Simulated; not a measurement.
# Be2Sn: the cell at several levels of theory

Aim: relax Be2Sn in the antifluorite structure with PBE and r2SCAN and see how far the functionals disagree on the cell. This is a trial cell built on a prototype, not taken from a measured structure, and it needn't be the compound's ground state.

The runs shown are made with an electronic-structure code. PAW datasets, plane waves, zero pressure. These are computed values for a spin-unpolarised cell that may be hypothetical; none is a measurement.

**1. Starting point**

This is the cell as the run starts from it, not yet at rest; its lengths are not the crystal's.

Space group Fm-3m (No. 225), cubic; conventional cell a = 5.560 Å, 14.32 Å³ an atom. Near Sn stand 8 Be at 2.41 Å; near Be stand 4 Sn at 2.41 Å.

The structure in full:

```cif
data_structure
_symmetry_space_group_name_H-M 'P 1'
_symmetry_Int_Tables_number 1
_cell_length_a 3.9314
_cell_length_b 3.9314
_cell_length_c 3.9314
_cell_angle_alpha 60.000
_cell_angle_beta 60.000
_cell_angle_gamma 60.000
_cell_volume 42.97
loop_
_atom_site_label
_atom_site_type_symbol
_atom_site_fract_x
_atom_site_fract_y
_atom_site_fract_z
_atom_site_occupancy
Sn1 Sn 0.00000 0.00000 0.00000 1
Be1 Be 0.25000 0.25000 0.25000 1
Be2 Be 0.75000 0.75000 0.75000 1
```

**2. Relaxing with PBE**

Contents of input.yaml:

```yaml
crystal:
  lattice:
    - [0.0, 2.7799369273, 2.7799369273]
    - [2.7799369273, 0.0, 2.7799369273]
    - [2.7799369273, 2.7799369273, 0.0]
  atoms:
    - { symbol: Sn, position: [0.0, 0.0, 0.0] }
    - { symbol: Be, position: [0.25, 0.25, 0.25] }
    - { symbol: Be, position: [0.75, 0.75, 0.75] }
kpoints:
  mp_grid: { grid: [8, 8, 8] }
hamiltonian:
  xc: pbe
scf:
  occupations: { method: fermi_dirac, width: 0.02 }
relax:
  f_tol: 0.005
  cell: {}
output:
  write_density: true
  write_potential: true
  elf: true
  volumetric_format: npy
```

Run with:

```console
$ dft run input.yaml --threads 2 --pin off --max-ram 2211MiB --backend cpu --events-out ev --progress --plain --runs-dir out
```

Log, shortened:

```text
Warning: RAYON_NUM_THREADS=2 ignored (pool sized by the plan → 2); use --threads N
[...]
Pseudopotentials: kind: paw
Pseudopotential: Sn, paw, valence charge 14, recommended cutoff 420 eV (normal), Sn.paw
Pseudopotential: Be, paw, valence charge 2, recommended cutoff 420 eV (normal), Be.paw
Functional definition: PBE
[...]
Crystal: 3 atoms, lattice volume = 42.967 Å³
Basis set: ecut = 420 eV, 869 PW (Γ), exchange–correlation on 54×54×54 points (8 copies of the dense FFT grid, shifted against one another)
Bands: 13, of which v1, the nominal top of the filled ones, is band 9 counted from 1 (8 counted from 0)
Symmetry: 48 space group operations
Space group: Fm-3m (ITA 225), of the structure as read, at distance tolerance 3.5e-5 Å
k-points: 29 of 512
[...]
SCF iter   1: F=—  HF=-6207.863423 eV  |F-HF|=—  |Δ(HF+E_count)|=         —  Δρ=1.84e-3  dr2=1.78e-3  ethr=1.77e-3  ⟨swp⟩=5.8  Hψ=2288  notcnv=0
[...]
relax step   1: F+E_penalty+E_count = -6207.86262778 eV  Δ(F+E_penalty+E_count) = +0.000e0 eV  max|allowed force component| = 1.311e-17 eV/Å  Δτ_max = 0.0000 Å  P = +12.494 GPa  Ω = 42.967 Å³  (6 SCF iters, dr2 threshold 1.00e-7 eV, accepted)
[...]
relax step   4: F+E_penalty+E_count = -6208.07520561 eV  Δ(F+E_penalty+E_count) = -6.360e-5 eV  max|allowed force component| = 1.010e-16 eV/Å  Δτ_max = 0.0000 Å  P = -0.004 GPa  Ω = 49.176 Å³  energy of the carried Pulay correction = -1.573e-3 eV  (4 SCF iters, dr2 threshold 4.73e-8 eV, accepted)
[...]
SCF converged after 5 iterations
Free energy (F): -6208.077161 eV
[...]
E sigma→0 (E₀):  -6208.076244 eV
Entropy (-TS):   -0.001834 eV (-0.611 meV/atom)
Fermi energy:    8.624635 eV
[...]
--- Forces (eV/Å), atoms counted from 1 ---
  atom   1  Sn    -0.00000000     0.00000000     0.00000000
  atom   2  Be    -0.00000000     0.00000000     0.00000000
  atom   3  Be     0.00000000    -0.00000000    -0.00000000
[...]
--- Stress (GPa, compression-positive) ---
        0.010866       0.000000      -0.000000
       -0.000000       0.010866      -0.000000
        0.000000      -0.000000       0.010866
  P = ⅓ Tr σ = 0.0109 GPa (0.109 kbar)
--- Band table (eV; the first three rows and the last of 29) ---
  k-point 0: bands = ["-12.9277", "-12.9277", "-12.9277", "-12.8419", "-12.8419", "-2.5136", "9.4537", "9.4537", "9.4537", "9.6814", "9.6814", "9.6814", "12.3298"]
[...]
--- Relaxed structure (4 steps of the walk, 4 accepted, 1 SCFs on fresh bases) ---
  F+E_penalty+E_count = -6208.07716118 eV   max|allowed force component| = 8.481e-17 eV/Å   (the final SCF, on the basis selected at the relaxed cell)
  cell:  # Å, volume = 49.1758 Å³
    - [1.592304029101903e-34, 2.9078626326359887, 2.9078626326359887]
    - [2.9078626326359887, 6.9105980507926095e-34, 2.9078626326359887]
    - [2.9078626326359887, 2.9078626326359887, -1.194227820209904e-33]
  atoms:
    - { symbol: Sn, position: [1.2292322773150117e-34, -4.254202118261444e-34, -3.4519536554736624e-35] }
    - { symbol: Be, position: [0.25, 0.25, 0.25] }
    - { symbol: Be, position: [0.75, 0.75, 0.75] }
```

Run time: 3.5 s. Hardware: 2 threads of Arm Neoverse V1, shared host; peak memory 0.32 GiB.

The steps:

```tsv
step	energy change (meV/atom)	largest force (eV/Å)	pressure (GPa)	volume (Å³/atom)
1	0.0	0.0000	12.49	14.322
2	-70.4	0.0000	-0.75	16.570
3	-70.8	0.0000	-0.14	16.423
4	-70.9	0.0000	0.00	16.392
5	-71.5	0.0000	0.01	16.392
```

Step 5 solves the same cell on a plane-wave basis chosen anew, so the energy can jump there without a move.

The table lists every geometry solved, with passes on a fresh basis, whose energies don't compare exactly with the rows above.

|  | before | after | change |
| --- | --- | --- | --- |
| a (Å) | 5.560 | 5.816 | +4.60 % |
| volume (Å³/atom) | 14.322 | 16.392 | +14.45 % |
| shortest distance (Å) | 2.407 | 2.518 | +4.60 % |
| space group | Fm-3m | Fm-3m | same |

Axes a, b and c in the maps are those of this run's conventional cell (a, b, c = 5.816, 5.816, 5.816 Å).

Density in a lattice plane of the grid's cell (edges 5.82 and 5.82 Å, at 0.250 of the third edge), which holds Be.

Ten even steps from '0' (0.07 e/Å³) to '9' (0.20 e/Å³):
```
667777777776667777777776
677889998877677889998877
678999999987678999999987
678996469987678996469987
678983038987678983038987
678996469987678996469987
678999999987678999999987
677889998877677889998877
667777777776667777777776
666666666666666666666666
667777777776667777777776
677889998877677889998877
678999999987678999999987
678996469987678996469987
678983038987678983038987
678996469987678996469987
678999999987678999999987
677889998877677889998877
667777777776667777777776
666666666666666666666666
```
Columns run along the first of these edges and rows up along the second, over one cell in 24 and 20 even steps from the bottom left corner. Atoms in the plane (fractional): Be at (0.25, 0.25), Be at (0.75, 0.75), Be at (0.25, 0.75), Be at (0.75, 0.25).

ELF in the same plane.

Values, 12 rows by 12 columns:
```
0.44 0.50 0.55 0.51 0.55 0.50 0.44 0.50 0.55 0.51 0.55 0.50
0.50 0.55 0.35 0.09 0.35 0.55 0.50 0.55 0.35 0.09 0.35 0.55
0.51 0.51 0.09 0.00 0.09 0.51 0.51 0.51 0.09 0.00 0.09 0.51
0.50 0.55 0.35 0.09 0.35 0.55 0.50 0.55 0.35 0.09 0.35 0.55
0.44 0.50 0.55 0.51 0.55 0.50 0.44 0.50 0.55 0.51 0.55 0.50
0.38 0.44 0.50 0.51 0.50 0.44 0.38 0.44 0.50 0.51 0.50 0.44
0.44 0.50 0.55 0.51 0.55 0.50 0.44 0.50 0.55 0.51 0.55 0.50
0.50 0.55 0.35 0.09 0.35 0.55 0.50 0.55 0.35 0.09 0.35 0.55
0.51 0.51 0.09 0.00 0.09 0.51 0.51 0.51 0.09 0.00 0.09 0.51
0.50 0.55 0.35 0.09 0.35 0.55 0.50 0.55 0.35 0.09 0.35 0.55
0.44 0.50 0.55 0.51 0.55 0.50 0.44 0.50 0.55 0.51 0.55 0.50
0.38 0.44 0.50 0.51 0.50 0.44 0.38 0.44 0.50 0.51 0.50 0.44
```
Columns run along the first of these edges and rows up along the second, over one cell in 12 and 12 even steps from the bottom left corner. Atoms in the plane (fractional): Be at (0.25, 0.25), Be at (0.75, 0.75), Be at (0.25, 0.75), Be at (0.75, 0.25).

Both are smooth fields of the valence electrons: close to the nuclei they are not physical.

The highest ELF values outside the cores: 0.74 on the Be–Sn line, 1.0 Å from Be.

**3. Relaxation with r2SCAN**

It starts from the cell of step 2.

Contents of input.yaml:

```yaml
crystal:
  lattice:
    - [0.0, 2.9078626326, 2.9078626326]
    - [2.9078626326, 0.0, 2.9078626326]
    - [2.9078626326, 2.9078626326, 0.0]
  atoms:
    - { symbol: Sn, position: [0.0, 0.0, 0.0] }
    - { symbol: Be, position: [0.25, 0.25, 0.25] }
    - { symbol: Be, position: [0.75, 0.75, 0.75] }
kpoints:
  mp_grid: { grid: [8, 8, 8] }
hamiltonian:
  xc: r2scan
scf:
  occupations: { method: fermi_dirac, width: 0.02 }
relax:
  f_tol: 0.005
  cell: {}
```

Run with:

```console
$ dft run input.yaml --threads 2 --pin off --max-ram 2211MiB --backend cpu --events-out ev --progress --plain --runs-dir out
```

Log, shortened:

```text
Warning: RAYON_NUM_THREADS=2 ignored (pool sized by the plan → 2); use --threads N
[...]
Pseudopotentials: kind: paw
Pseudopotential: Sn, paw, valence charge 14, recommended cutoff 500 eV (meta_gga), Sn.paw
Pseudopotential: Be, paw, valence charge 2, recommended cutoff 500 eV (meta_gga), Be.paw
Functional definition: r2SCAN
[...]
Crystal: 3 atoms, lattice volume = 49.176 Å³
Basis set: ecut = 500 eV, 1243 PW (Γ), exchange–correlation on 120×120×120 points (64 copies of the dense FFT grid, shifted against one another)
Bands: 13, of which v1, the nominal top of the filled ones, is band 9 counted from 1 (8 counted from 0)
Symmetry: 48 space group operations
Space group: Fm-3m (ITA 225), of the structure as read, at distance tolerance 3.7e-5 Å
k-points: 29 of 512
[...]
  atom   2  Be     0.00000000    -0.00000000     0.00000000
  atom   3  Be    -0.00000000     0.00000000    -0.00000000
[...]
--- Stress (GPa, compression-positive) ---
       -0.002028      -0.000000       0.000000
       -0.000000      -0.002028      -0.000000
        0.000000      -0.000000      -0.002028
  P = ⅓ Tr σ = -0.0020 GPa (-0.020 kbar)
--- Relaxed structure (3 steps of the walk, 3 accepted, 1 SCFs on fresh bases) ---
  F+E_penalty+E_count = -6223.69789693 eV   max|allowed force component| = 5.551e-17 eV/Å   (the final SCF, on the basis selected at the relaxed cell)
  cell:  # Å, volume = 48.8570 Å³
    - [-3.694144723849303e-34, 2.9015655584853075, 2.9015655584853075]
    - [2.9015655584853075, -2.6750703172701844e-34, 2.9015655584853075]
    - [2.9015655584853075, 2.9015655584853075, 1.2738430082238977e-34]
  atoms:
    - { symbol: Sn, position: [-4.559185967353186e-35, 8.687175279534253e-35, 1.3114127605967986e-34] }
    - { symbol: Be, position: [0.25, 0.25, 0.25] }
    - { symbol: Be, position: [0.7499999999999999, 0.7499999999999999, 0.7499999999999999] }
```

Wall time 6.4 s (2 threads of Arm Neoverse V1, shared host); peak memory 0.44 GiB.

Step by step:

```tsv
step	energy change (meV/atom)	largest force (eV/Å)	pressure (GPa)	volume (Å³/atom)
1	0.0	0.0000	-0.47	16.392
2	-0.1	0.0000	0.18	16.245
3	-0.2	0.0000	0.00	16.286
4	-0.2	0.0000	0.00	16.286
```

The table lists every geometry solved, with passes on a fresh basis, whose energies don't compare exactly with the rows above.

|  | before | after | change |
| --- | --- | --- | --- |
| a (Å) | 5.816 | 5.803 | -0.22 % |
| volume (Å³/atom) | 16.392 | 16.286 | -0.65 % |
| shortest distance (Å) | 2.518 | 2.513 | -0.22 % |
| space group | Fm-3m | Fm-3m | same |

**4. The cells side by side**

| level | a (Å) | volume (Å³/atom) | space group | SCF geometries |
| --- | --- | --- | --- | --- |
| PBE | 5.816 | 16.392 | Fm-3m | 5 |
| r2SCAN | 5.803 | 16.286 | Fm-3m | 4 |

**Reading.** The first relaxation changed the volume by +14.5 % from the start. r2SCAN gives the smallest cell and PBE the largest; they differ by 0.7 % in volume, a mean of 0.2 % in length.
